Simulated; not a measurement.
# Zr2AlN: one candidate of a structure search, part 2 of 3

Aim: relax a trial structure of Zr2AlN and see where it ends.

DFT PBE, scalar-relativistic, plane waves, PAW. The steps go on from the part before.

## 3. Coarse relaxation

input.yaml

```yaml
crystal:
  lattice:
    - [2.2698229, -2.12351757, 0.0]
    - [2.2698229, 2.12351757, 0.0]
    - [-1.26367302, 0.0, 6.42208189]
  atoms:
    - { symbol: Zr, position: [0.4866809, 0.7260332, 0.70757461] }
    - { symbol: Zr, position: [0.2739668, 0.5133191, 0.29242539] }
    - { symbol: Al, position: [0.5703364, 0.4296636, 0.0] }
    - { symbol: "N", position: [0.17869768, 0.82130232, 0.0] }
basis:
  ecutwfc: 420
kpoints:
  mp_grid: { grid: [6, 6, 4] }
hamiltonian:
  xc: pbe
scf:
  occupations: { method: gaussian, width: 0.1 }
  lower_state_search: "off"
output:
  forces: true
  stress: true
  eigenvalues: true
relax:
  adjacent_minimum: "off"
  f_tol: 0.04
  max_steps: 70
  cell: { stress_tol: 0.4 }
```

Started as:

```
$ dft run input.yaml --threads 1 --pin off --max-ram 2560MiB --backend cpu --events-out ev --progress --plain --runs-dir out
```

Output:

```text
Warning: RAYON_NUM_THREADS=1 ignored (pool sized by the plan → 1); use --threads N
Engine: dft, aarch64-unknown-linux-gnu
Pseudopotentials: kind: paw
Pseudopotential: Zr, paw, valence charge 12, recommended cutoff 420 eV (normal), Zr.paw
Pseudopotential: Al, paw, valence charge 3, recommended cutoff 420 eV (normal), Al.paw
Pseudopotential: N, paw, valence charge 5, recommended cutoff 420 eV (normal), N.paw
Functional definition: PBE
  parameter kappa = 0.804
  parameter beta = 0.06672455060314922
  exchange = pbe_x(kappa = kappa, mu = beta*pi^2/3)
  correlation = pbe_c(beta = beta)
Crystal: 4 atoms, lattice volume = 61.909 Å³
Basis set: ecut = 420 eV, 1199 PW (Γ), exchange–correlation on 48×48×90 points (8 copies of the dense FFT grid, shifted against one another)
Bands: 20, of which v1, the nominal top of the filled ones, is band 16 counted from 1 (15 counted from 0)
Symmetry: 2 space group operations
Space group: C2 (ITA 5), of the structure as read, at distance tolerance 4.0e-5 Å
k-points: 47 of 144 (time reversal used)
Non-local potential: Zr, projectors of the file, l = 0: 3, l = 1: 2, l = 2: 2, l = 3: 2
Non-local potential: Al, projectors of the file, l = 0: 2, l = 1: 2, l = 2: 1
Non-local potential: N, projectors of the file, l = 0: 2, l = 1: 2, l = 2: 1
PAW form: soft (Blöchl's): semilocal exchange-correlation on the pseudo side does not see the compensation charge
PAW one-centre angular grid: Zr, 590 points (default); XC on 64 Gauss nodes
PAW one-centre angular grid: Al, 110 points (default); XC on 64 Gauss nodes
PAW one-centre angular grid: N, 110 points (default); XC on 64 Gauss nodes
Initial density: superposition of atomic densities (neutral atoms: chi_scale 0, normalization atom), corrected by the library's trained network
Initial wavefunctions: pseudopotential atomic-orbital guess
Functional: x = pbe(κ = 0.804, μ = 0.2195149727645171), c = pbe(β = 0.06672455060314922)
SCF iter   1: F=—  HF=-9285.025256 eV  |F-HF|=—  |Δ(HF+E_count)|=         —  Δρ=9.32e-3  dr2=7.87e-2  ethr=1.77e-3  ⟨swp⟩=5.2  Hψ=4534  notcnv=0
preconditioner: auto → Kerker (q_TF=auto, 2.444 Å⁻¹)  [metal: Δε(μ)=0.022 eV  Ē_g=6.275 eV  σ=0.100 eV  W_gap=0.12  n_scr=16 (ndim 8)  ℏωp=18.9 eV  f_vac=0.000  D(μ)=3.94/eV (n_scr^D=44)]
SCF iter   2: F=—  HF=-9285.017060 eV  |F-HF|=—  |Δ(HF+E_count)|=   8.20e-3  Δρ=5.35e-3  dr2=3.24e-2  ethr=2.46e-4  ⟨swp⟩=1.0  Hψ=1316  notcnv=0
SCF iter   3: F=—  HF=-9285.012481 eV  |F-HF|=—  |Δ(HF+E_count)|=   4.58e-3  Δρ=1.90e-3  dr2=2.19e-3  ethr=1.01e-4  ⟨swp⟩=2.0  Hψ=1120  notcnv=0
SCF iter   4: F=—  HF=-9285.012059 eV  |F-HF|=—  |Δ(HF+E_count)|=   4.22e-4  Δρ=5.41e-4  dr2=2.35e-4  ethr=6.84e-6  ⟨swp⟩=2.0  Hψ=1252  notcnv=0
SCF iter   5: F=—  HF=-9285.012030 eV  |F-HF|=—  |Δ(HF+E_count)|=   2.98e-5  Δρ=1.16e-4  dr2=1.21e-5  ethr=7.36e-7  ⟨swp⟩=2.6  Hψ=1264  notcnv=0
SCF iter   6: F=—  HF=-9285.011962 eV  |F-HF|=—  |Δ(HF+E_count)|=   6.74e-5  Δρ=3.02e-5  dr2=9.27e-7  ethr=3.79e-8  ⟨swp⟩=2.4  Hψ=1227  notcnv=0
SCF iter   7: F=-9285.011962 eV  HF=-9285.011962 eV  |F-HF|=1.15e-8  |Δ(HF+E_count)|=   6.63e-8  Δρ=6.30e-6  dr2=3.72e-8  ethr=3.13e-10  ⟨swp⟩=5.2  Hψ=4101  notcnv=0
SCF 1 converged in 7 iterations: F = -9285.011962 eV  dr2 = 3.72e-8
relax step   1: F+E_penalty+E_count = -9285.01196217 eV  Δ(F+E_penalty+E_count) = +0.000e0 eV  max|allowed force component| = 8.955e0 eV/Å  Δτ_max = 0.0000 Å  P = +32.304 GPa  Ω = 61.909 Å³  (7 SCF iters, dr2 threshold 1.00e-7 eV, accepted)
Crystal: 4 atoms, lattice volume = 64.731 Å³
Basis set: ecut = 420 eV, 1267 PW (Γ), exchange–correlation on 48×48×90 points (8 copies of the dense FFT grid, shifted against one another)
Initial density: handed on by an earlier stage of this run
Initial wavefunctions: those handed on with the density
iter 1 solved again at ethr=1.91e-3 eV; its pass at ethr=3.10e-3 eV (dr2=6.12e-1 eV) is discarded
SCF iter   1: F=—  HF=-9287.402169 eV  |F-HF|=—  |Δ(HF+E_count)|=         —  Δρ=2.21e-2  dr2=6.11e-1  ethr=1.91e-3  ⟨swp⟩=1.0  Hψ=6729  notcnv=0
preconditioner: auto → Kerker (q_TF=auto, 2.426 Å⁻¹)  [metal: Δε(μ)=0.011 eV  Ē_g=5.869 eV  σ=0.100 eV  W_gap=0.06  n_scr=16 (ndim 8)  ℏωp=18.5 eV  f_vac=0.000  D(μ)=3.70/eV (n_scr^D=40)]
SCF iter   2: F=—  HF=-9287.319123 eV  |F-HF|=—  |Δ(HF+E_count)|=   8.30e-2  Δρ=1.03e-2  dr2=1.10e-1  ethr=1.91e-3  ⟨swp⟩=2.0  Hψ=1332  notcnv=0
SCF iter   3: F=—  HF=-9287.298452 eV  |F-HF|=—  |Δ(HF+E_count)|=   2.07e-2  Δρ=4.24e-3  dr2=3.06e-2  ethr=3.44e-4  ⟨swp⟩=1.2  Hψ=1362  notcnv=0
SCF iter   4: F=—  HF=-9287.293562 eV  |F-HF|=—  |Δ(HF+E_count)|=   4.89e-3  Δρ=1.10e-3  dr2=1.40e-3  ethr=9.55e-5  ⟨swp⟩=2.1  Hψ=1199  notcnv=0
SCF iter   5: F=—  HF=-9287.293224 eV  |F-HF|=—  |Δ(HF+E_count)|=   3.39e-4  Δρ=2.71e-4  dr2=6.79e-5  ethr=4.36e-6  ⟨swp⟩=2.0  Hψ=1169  notcnv=0
SCF iter   6: F=—  HF=-9287.293091 eV  |F-HF|=—  |Δ(HF+E_count)|=   1.32e-4  Δρ=6.62e-5  dr2=3.41e-6  ethr=2.12e-7  ⟨swp⟩=2.2  Hψ=1213  notcnv=0
SCF iter   7: F=-9287.293091 eV  HF=-9287.293091 eV  |F-HF|=2.46e-8  |Δ(HF+E_count)|=   4.67e-7  Δρ=1.40e-5  dr2=1.42e-7  ethr=1.25e-9  ⟨swp⟩=5.7  Hψ=4344  notcnv=0
SCF 2 converged in 7 iterations: F = -9287.293091 eV  dr2 = 1.42e-7
relax step   2: F+E_penalty+E_count = -9287.29309089 eV  Δ(F+E_penalty+E_count) = -2.281e0 eV  max|allowed force component| = 4.857e0 eV/Å  Δτ_max = 0.1265 Å  P = +13.560 GPa  Ω = 64.731 Å³  energy of the carried Pulay correction = -2.990e-3 eV  (7 SCF iters, dr2 threshold 4.00e-7 eV, accepted)
Crystal: 4 atoms, lattice volume = 65.990 Å³
Basis set: ecut = 420 eV, 1275 PW (Γ), exchange–correlation on 48×48×90 points (8 copies of the dense FFT grid, shifted against one another)
iter 1 solved again at ethr=4.98e-4 eV; its pass at ethr=3.10e-3 eV (dr2=1.59e-1 eV) is discarded
SCF iter   1: F=—  HF=-9288.398509 eV  |F-HF|=—  |Δ(HF+E_count)|=         —  Δρ=1.49e-2  dr2=1.59e-1  ethr=4.98e-4  ⟨swp⟩=1.0  Hψ=6474  notcnv=0
preconditioner: auto → Kerker (q_TF=auto, 2.418 Å⁻¹)  [metal: Δε(μ)=0.010 eV  Ē_g=5.912 eV  σ=0.100 eV  W_gap=0.06  n_scr=16 (ndim 8)  ℏωp=18.3 eV  f_vac=0.000  D(μ)=4.03/eV (n_scr^D=44)]
SCF iter   2: F=—  HF=-9288.373352 eV  |F-HF|=—  |Δ(HF+E_count)|=   2.52e-2  Δρ=7.72e-3  dr2=3.61e-2  ethr=4.98e-4  ⟨swp⟩=2.0  Hψ=1058  notcnv=0
SCF iter   3: F=—  HF=-9288.366089 eV  |F-HF|=—  |Δ(HF+E_count)|=   7.26e-3  Δρ=2.95e-3  dr2=1.02e-2  ethr=1.13e-4  ⟨swp⟩=2.6  Hψ=1354  notcnv=0
SCF iter   4: F=—  HF=-9288.364561 eV  |F-HF|=—  |Δ(HF+E_count)|=   1.53e-3  Δρ=7.10e-4  dr2=4.57e-4  ethr=3.19e-5  ⟨swp⟩=2.1  Hψ=1189  notcnv=0
SCF iter   5: F=—  HF=-9288.364483 eV  |F-HF|=—  |Δ(HF+E_count)|=   7.85e-5  Δρ=1.32e-4  dr2=1.97e-5  ethr=1.43e-6  ⟨swp⟩=2.3  Hψ=1358  notcnv=0
SCF iter   6: F=—  HF=-9288.364424 eV  |F-HF|=—  |Δ(HF+E_count)|=   5.83e-5  Δρ=2.95e-5  dr2=5.88e-7  ethr=6.16e-8  ⟨swp⟩=2.1  Hψ=1211  notcnv=0
SCF iter   7: F=-9288.364424 eV  HF=-9288.364424 eV  |F-HF|=8.20e-9  |Δ(HF+E_count)|=   3.02e-8  Δρ=5.57e-6  dr2=2.54e-8  ethr=1.25e-9  ⟨swp⟩=5.2  Hψ=3928  notcnv=0
SCF 3 converged in 7 iterations: F = -9288.364424 eV  dr2 = 2.54e-8
relax step   3: F+E_penalty+E_count = -9288.36442431 eV  Δ(F+E_penalty+E_count) = -1.071e0 eV  max|allowed force component| = 2.232e0 eV/Å  Δτ_max = 0.1255 Å  P = +4.791 GPa  Ω = 65.990 Å³  energy of the carried Pulay correction = -4.282e-3 eV  (7 SCF iters, dr2 threshold 4.00e-7 eV, accepted)
[... from here on, the SCF cycles and remarks between the steps are left out ...]
relax step   4: F+E_penalty+E_count = -9289.14887629 eV  Δ(F+E_penalty+E_count) = -7.845e-1 eV  max|allowed force component| = 1.095e0 eV/Å  Δτ_max = 0.1949 Å  P = +3.251 GPa  Ω = 63.893 Å³  energy of the carried Pulay correction = -2.116e-3 eV  (7 SCF iters, dr2 threshold 4.00e-7 eV, accepted)
relax step   5: F+E_penalty+E_count = -9289.53608797 eV  Δ(F+E_penalty+E_count) = -3.872e-1 eV  max|allowed force component| = 3.608e-1 eV/Å  Δτ_max = 0.1950 Å  P = +4.091 GPa  Ω = 62.125 Å³  energy of the carried Pulay correction = -2.335e-4 eV  (8 SCF iters, dr2 threshold 4.00e-7 eV, accepted)
relax step   6: F+E_penalty+E_count = -9289.69563380 eV  Δ(F+E_penalty+E_count) = -1.595e-1 eV  max|allowed force component| = 4.268e-1 eV/Å  Δτ_max = 0.1170 Å  P = -0.114 GPa  Ω = 63.752 Å³  energy of the carried Pulay correction = -1.968e-3 eV  (7 SCF iters, dr2 threshold 4.00e-7 eV, accepted)
relax step   7: F+E_penalty+E_count = -9289.96564444 eV  Δ(F+E_penalty+E_count) = -2.700e-1 eV  max|allowed force component| = 9.584e-1 eV/Å  Δτ_max = 0.1499 Å  P = -2.440 GPa  Ω = 64.622 Å³  energy of the carried Pulay correction = -2.877e-3 eV  (7 SCF iters, dr2 threshold 4.00e-7 eV, accepted)
relax step   8: F+E_penalty+E_count = -9290.34676496 eV  Δ(F+E_penalty+E_count) = -3.811e-1 eV  max|allowed force component| = 1.131e0 eV/Å  Δτ_max = 0.1700 Å  P = -6.090 GPa  Ω = 65.534 Å³  energy of the carried Pulay correction = -3.817e-3 eV  (7 SCF iters, dr2 threshold 4.00e-7 eV, accepted)
relax step   9: F+E_penalty+E_count = -9290.76603919 eV  Δ(F+E_penalty+E_count) = -4.193e-1 eV  max|allowed force component| = 7.559e-1 eV/Å  Δτ_max = 0.1954 Å  P = -6.714 GPa  Ω = 64.771 Å³  energy of the carried Pulay correction = -3.032e-3 eV  (7 SCF iters, dr2 threshold 4.00e-7 eV, accepted)
relax step  10: F+E_penalty+E_count = -9290.80685537 eV  Δ(F+E_penalty+E_count) = -4.082e-2 eV  max|allowed force component| = 1.268e0 eV/Å  Δτ_max = 0.1588 Å  P = +10.881 GPa  Ω = 59.585 Å³  energy of the carried Pulay correction = +2.567e-3 eV  (7 SCF iters, dr2 threshold 4.00e-7 eV, accepted)
relax step  11: F+E_penalty+E_count = -9290.99999124 eV  Δ(F+E_penalty+E_count) = -1.931e-1 eV  max|allowed force component| = 1.530e-1 eV/Å  Δτ_max = 0.0757 Å  P = -0.394 GPa  Ω = 62.645 Å³  energy of the carried Pulay correction = -7.931e-4 eV  (7 SCF iters, dr2 threshold 4.00e-7 eV, accepted)
relax step  12: F+E_penalty+E_count = -9291.02781810 eV  Δ(F+E_penalty+E_count) = -2.783e-2 eV  max|allowed force component| = 2.288e-2 eV/Å  Δτ_max = 0.0246 Å  P = +0.283 GPa  Ω = 62.954 Å³  energy of the carried Pulay correction = -1.123e-3 eV  (6 SCF iters, dr2 threshold 4.00e-7 eV, accepted)
relax step  13: F+E_penalty+E_count = -9291.01893616 eV  Δ(F+E_penalty+E_count) = +8.882e-3 eV  max|allowed force component| = 1.211e-1 eV/Å  Δτ_max = 0.0371 Å  P = +1.920 GPa  Ω = 62.672 Å³  energy of the carried Pulay correction = -8.218e-4 eV  (6 SCF iters, dr2 threshold 4.00e-7 eV, rejected (line search))
relax step  14: F+E_penalty+E_count = -9291.03303181 eV  Δ(F+E_penalty+E_count) = -5.214e-3 eV  max|allowed force component| = 8.386e-3 eV/Å  Δτ_max = 0.0121 Å  P = +0.040 GPa  Ω = 63.342 Å³  energy of the carried Pulay correction = -1.535e-3 eV  (8 SCF iters, accepted)
relax step  15: F+E_penalty+E_count = -9291.16676691 eV  Δ(F+E_penalty+E_count) = -1.337e-1 eV  max|allowed force component| = 2.553e-3 eV/Å  Δτ_max = 0.0000 Å  P = +1.829 GPa  Ω = 63.342 Å³  stress off target by 4.63e0 GPa  SCF on the basis re-selected at this cell (its energy is not comparable with the rows above)  (7 SCF iters)
relax step  16: F+E_penalty+E_count = -9291.18622053 eV  Δ(F+E_penalty+E_count) = -1.945e-2 eV  max|allowed force component| = 3.361e-2 eV/Å  Δτ_max = 0.0098 Å  P = +0.437 GPa  Ω = 64.020 Å³  energy of the carried Pulay correction = -7.456e-4 eV  (6 SCF iters, dr2 threshold 4.00e-7 eV, accepted)
relax step  17: F+E_penalty+E_count = -9291.18818929 eV  Δ(F+E_penalty+E_count) = -1.969e-3 eV  max|allowed force component| = 1.225e-2 eV/Å  Δτ_max = 0.0037 Å  P = +0.019 GPa  Ω = 64.176 Å³  energy of the carried Pulay correction = -9.311e-4 eV  (5 SCF iters, dr2 threshold 4.00e-7 eV, accepted)
Basis set: ecut = 420 eV, 1251 PW (Γ), exchange–correlation on 48×48×100 points (8 copies of the dense FFT grid, shifted against one another)
iter 1 solved again at ethr=1.51e-7 eV; its pass at ethr=3.10e-3 eV (dr2=4.83e-5 eV) is discarded
SCF iter   1: F=—  HF=-9291.189536 eV  |F-HF|=—  |Δ(HF+E_count)|=         —  Δρ=1.09e-4  dr2=9.66e-7  ethr=1.51e-7  ⟨swp⟩=2.8  Hψ=6389  notcnv=0
preconditioner: auto → Kerker (q_TF=auto, 2.430 Å⁻¹)  [metal: Δε(μ)=0.032 eV  Ē_g=6.397 eV  σ=0.100 eV  W_gap=0.18  n_scr=12 (ndim 8)  ℏωp=18.5 eV  f_vac=0.000  D(μ)=2.13/eV (n_scr^D=12)]
SCF iter   2: F=—  HF=-9291.189526 eV  |F-HF|=—  |Δ(HF+E_count)|=   9.85e-6  Δρ=5.64e-5  dr2=2.17e-7  ethr=3.02e-9  ⟨swp⟩=2.0  Hψ=1463  notcnv=0
SCF iter   3: F=—  HF=-9291.189527 eV  |F-HF|=—  |Δ(HF+E_count)|=   1.19e-6  Δρ=1.62e-5  dr2=2.16e-8  ethr=6.77e-10  ⟨swp⟩=2.0  Hψ=1187  notcnv=0
SCF iter   4: F=-9291.189528 eV  HF=-9291.189528 eV  |F-HF|=2.33e-10  |Δ(HF+E_count)|=   1.02e-7  Δρ=1.02e-6  dr2=2.64e-10  ethr=8.00e-12  ⟨swp⟩=3.0  Hψ=3756  notcnv=0
SCF 18 converged in 4 iterations: F = -9291.189528 eV  dr2 = 2.64e-10
relax step  18: F+E_penalty+E_count = -9291.18952753 eV  Δ(F+E_penalty+E_count) = -1.338e-3 eV  max|allowed force component| = 1.211e-2 eV/Å  Δτ_max = 0.0000 Å  P = +0.028 GPa  Ω = 64.176 Å³  stress off target by 2.58e-1 GPa  SCF on the basis re-selected at this cell (its energy is not comparable with the rows above)  (4 SCF iters)
basis re-selected at this cell: Δ(F+E_penalty+E_count) = -1.338e-3 eV, ΔP = +0.009 GPa vs the last step (what re-selecting the basis moved, of the pressure what is left beyond the Pulay correction that the steps carried, after the strain that the cell walked since its last selection, with what the two solves' SCF thresholds leave and, on support functions, any second-order correction that the steps lacked; it is no measure of the basis error at this ecutwfc). The dense FFT grid was sized anew with the basis: this SCF ran on 24×24×50 points, the steps before it on 24×24×48, so part of this shift can come from that change (see relax.cell in the input reference). This SCF's stress stands 2.58e-1 GPa from its target on what of the cell is left free (relax.cell.stress_tol is 4.00e-1 GPa) and its largest allowed force component is 1.21e-2 eV/Å (relax.f_tol is 4.00e-2 eV/Å): within both
SCF converged after 4 iterations
Free energy (F): -9291.189528 eV
Harris-Foulkes:  -9291.189528 eV  (|F-HF|=2.33e-10)
Internal energy: -9291.178895 eV  (E = F + TS)
E sigma→0 (E₀):  -9291.184211 eV
Entropy (-TS):   -0.010633 eV (-2.658 meV/atom)
Fermi energy:    13.423904 eV
--- Per-component energies (eV) ---
  E_band       = -159.784646
  E_kinetic    = 823.823976
  E_local      = -1513.805838  (includes V_loc(G=0)·N_el)
  E_nonlocal   = 214.981116
  E_hartree    = 494.142337
  E_xc         = -425.100119
  E_vxc        = -489.962086  (∫ρ·V_xc dr)
  E_paw        = -6502.260492  (= ΣΔE_a)
  E_vpaw       = -183.106588  (= ΣTr[D̂ρ^β])
  E_aug_tail   = 0.000141  (compensation charges beyond the density's cutoff)
  E_ewald      = -2382.960015
  E_smearing   = -0.010633  (= −TS)
  E_closure    = 0.000000  (closes the sum)
  Σ components = -9291.189528   (vs F -9291.189528, Δ=0.00e0)
--- Forces (eV/Å), atoms counted from 1 ---
  atom   1  Zr    -0.01211367     0.00023261     0.01064383
  atom   2  Zr     0.01211367     0.00023261    -0.01064383
  atom   3  Al    -0.00000000    -0.00022994    -0.00000000
  atom   4  N     -0.00000000    -0.00023534    -0.00000000
  max |Σ_I F_I| component: 5.39e-8 eV/Å
--- Stress (GPa, compression-positive) ---
        0.119786       0.000000       0.154448
        0.000000      -0.122052       0.000000
        0.154448       0.000000       0.086370
  P = ⅓ Tr σ = 0.0280 GPa (0.280 kbar)
--- Band table (eV; the first three rows and the last of 47) ---
  k-point 0: bands = ["-35.1338", "-35.0687", "-13.5430", "-13.0721", "-12.8229", "-12.8060", "-12.7208", "-12.7107", "-2.9076", "7.7308", "8.6403", "9.5618", "9.7005", "10.1025", "11.8864", "12.4717", "12.6517", "15.5904", "15.6837", "16.3112"]
  k-point 1: bands = ["-35.1334", "-35.0691", "-13.5083", "-13.1116", "-12.8239", "-12.8070", "-12.7197", "-12.7097", "-2.8816", "7.2636", "9.0507", "9.5454", "9.6848", "10.0986", "11.8222", "12.7511", "13.0252", "15.3677", "15.8857", "15.9725"]
  k-point 2: bands = ["-35.1329", "-35.0696", "-13.4650", "-13.1597", "-12.8249", "-12.8080", "-12.7187", "-12.7087", "-2.8554", "6.9664", "9.2020", "9.5293", "9.6691", "10.2340", "11.7689", "12.8407", "13.9746", "14.2743", "16.4072", "16.4895"]
  k-point 46: bands = ["-34.9384", "-34.9368", "-13.5372", "-13.5320", "-13.3658", "-13.3516", "-13.1264", "-13.0814", "-1.1371", "6.3260", "6.3608", "9.3461", "9.7399", "10.7383", "12.0183", "13.1839", "14.0959", "14.1755", "16.6387", "17.1513"]
--- Relaxed structure (16 steps of the walk, 15 accepted, 2 SCFs on fresh bases) ---
  F+E_penalty+E_count = -9291.18952753 eV   max|allowed force component| = 1.211e-2 eV/Å   (the final SCF, on the basis selected at the relaxed cell)
  cell:  # Å, volume = 64.1765 Å³
    - [2.07891255307482, -2.1751385376470727, 0.5344143336067187]
    - [2.07891255307482, 2.1751385376470727, 0.5344143336067187]
    - [0.35464745260617425, 6.634712443923752e-32, 7.187316982004968]
  atoms:
    - { symbol: Zr, position: [0.411320369436113, 0.9064614720985387, 0.6815999544179886] }
    - { symbol: Zr, position: [0.09353852790146125, 0.5886796305638871, 0.3184000455820115] }
    - { symbol: Al, position: [0.7524093481072045, 0.24759065189279567, -1.3877787807814457e-17] }
    - { symbol: N, position: [0.2524135345552214, 0.7475864654447787, -1.3877787807814457e-17] }
```

It took 1.8 min on 1 thread of Arm Neoverse V2, shared host; peak memory 0.38 GiB.

Step by step:

```
step  E - E(step 1) (eV/cell)  largest force component (eV/Å)  pressure (GPa)  volume (Å³)
   1                   0.0000                          8.9547           32.30        61.91
   2                  -2.2811                          4.8574           13.56        64.73
   3                  -3.3525                          2.2317            4.79        65.99
   4                  -4.1369                          1.0948            3.25        63.89
   5                  -4.5241                          0.3608            4.09        62.12
   6                  -4.6837                          0.4268           -0.11        63.75
   7                  -4.9537                          0.9584           -2.44        64.62
   8                  -5.3348                          1.1308           -6.09        65.53
   9                  -5.7541                          0.7559           -6.71        64.77
  10                  -5.7949                          1.2679           10.88        59.58
  11                  -5.9880                          0.1530           -0.39        62.65
  12                  -6.0159                          0.0229            0.28        62.95
  13                  -6.0070                          0.1211            1.92        62.67
  14                  -6.0211                          0.0084            0.04        63.34
  15                  -6.1548                          0.0026            1.83        63.34
  16                  -6.1743                          0.0336            0.44        64.02
  17                  -6.1762                          0.0123            0.02        64.18
  18                  -6.1776                          0.0121            0.03        64.18
```

Step 1 is the start. Steps 15, 18 each repeat the geometry before them on a plane-wave basis chosen anew, so the energy can jump there without any move. Step 13 was tried and not accepted.

Lengths and angles in the start's conventional setting:

|  | before | after | change |
| --- | --- | --- | --- |
| a (Å) | 4.540 | 4.293 | -5.4 % |
| b (Å) | 4.247 | 4.350 | +2.4 % |
| c (Å) | 6.545 | 7.196 | +9.9 % |
| β (°) | 101.13 | 72.76 | -28.1 % |
| volume (Å³/atom) | 15.48 | 16.04 | +3.7 % |
| shortest distance (Å) | 1.663 | 2.147 | +29.1 % |
| space group (0.01 Å) | C2 | C2/m | changed |

## 4. Spin check on a coarse mesh

input.yaml

```yaml
crystal:
  lattice:
    - [0.0, 2.1751385376, 6.8727144409]
    - [2.1465032223, 0.0, 6.8727144409]
    - [2.1465032223, 2.1751385376, 0.0]
  atoms:
    - { symbol: Zr, position: [0.3407999772, 0.3407999772, 0.6592000228], spin: 1.0 }
    - { symbol: Zr, position: [0.6592000228, 0.6592000228, 0.3407999772], spin: 1.0 }
    - { symbol: Al, position: [0.0, 0.0, 0.0] }
    - { symbol: "N", position: [0.5, 0.5, 0.5] }
basis:
  ecutwfc: 420
kpoints:
  mp_grid: { grid: [6, 6, 6] }
hamiltonian:
  xc: pbe
scf:
  occupations: { method: gaussian, width: 0.1 }
  lower_state_search: "off"
output:
  forces: true
  stress: true
  eigenvalues: true
  populations: true
magnetization:
  spin_polarized: true
```

Started as:

```
$ dft run input.yaml --threads 1 --pin off --max-ram 2560MiB --backend cpu --events-out ev --progress --plain --runs-dir out
```

Output, shortened:

```text
[...]
SCF converged after 16 iterations
Magnetization: 0.0000 μB (16.0000 up, 16.0000 down)
Absolute magnetization: 0.0000 μB (∫|ρ↑−ρ↓|, with the PAW one-centre terms)
Spin contamination: 0.0000 ħ² per cell (⟨S²⟩ above its minimum at these occupations)
[...]
        0.000000      -0.208724       0.000000
        0.000000       0.000000       0.124082
  P = ⅓ Tr σ = 0.0152 GPa (0.152 kbar)
--- Band table (eV; the first three rows and the last of 92) ---
[... band rows left out ...]
[...]
--- Löwdin populations: 4 sites ---
  site symbol       q [e]    m [muB]
     0     Zr     11.7315     0.0000
     1     Zr     11.7315     0.0000
     2     Al      2.6125     0.0000
     3      N      5.7364     0.0000
  spilling = 0.005878 (of n_electrons = 32.000000)
```

Wall time 11 s (1 thread of Arm Neoverse V2, shared host); peak memory 0.4 GiB.

Site by site:

```csv
atom,Löwdin electrons
Zr1,11.73
Zr2,11.73
Al3,2.61
N4,5.74
```

The Löwdin counts miss 0.19 of the 32 electrons, which the atomic orbitals do not span, so they are no charges.

The largest site moment that stays is 0.00 μB and the cell's total 0.00 μB. The workflow keeps spin only above 0.25 μB on a site, so the next run goes without spin.

(Continued in part 3 of 3.)
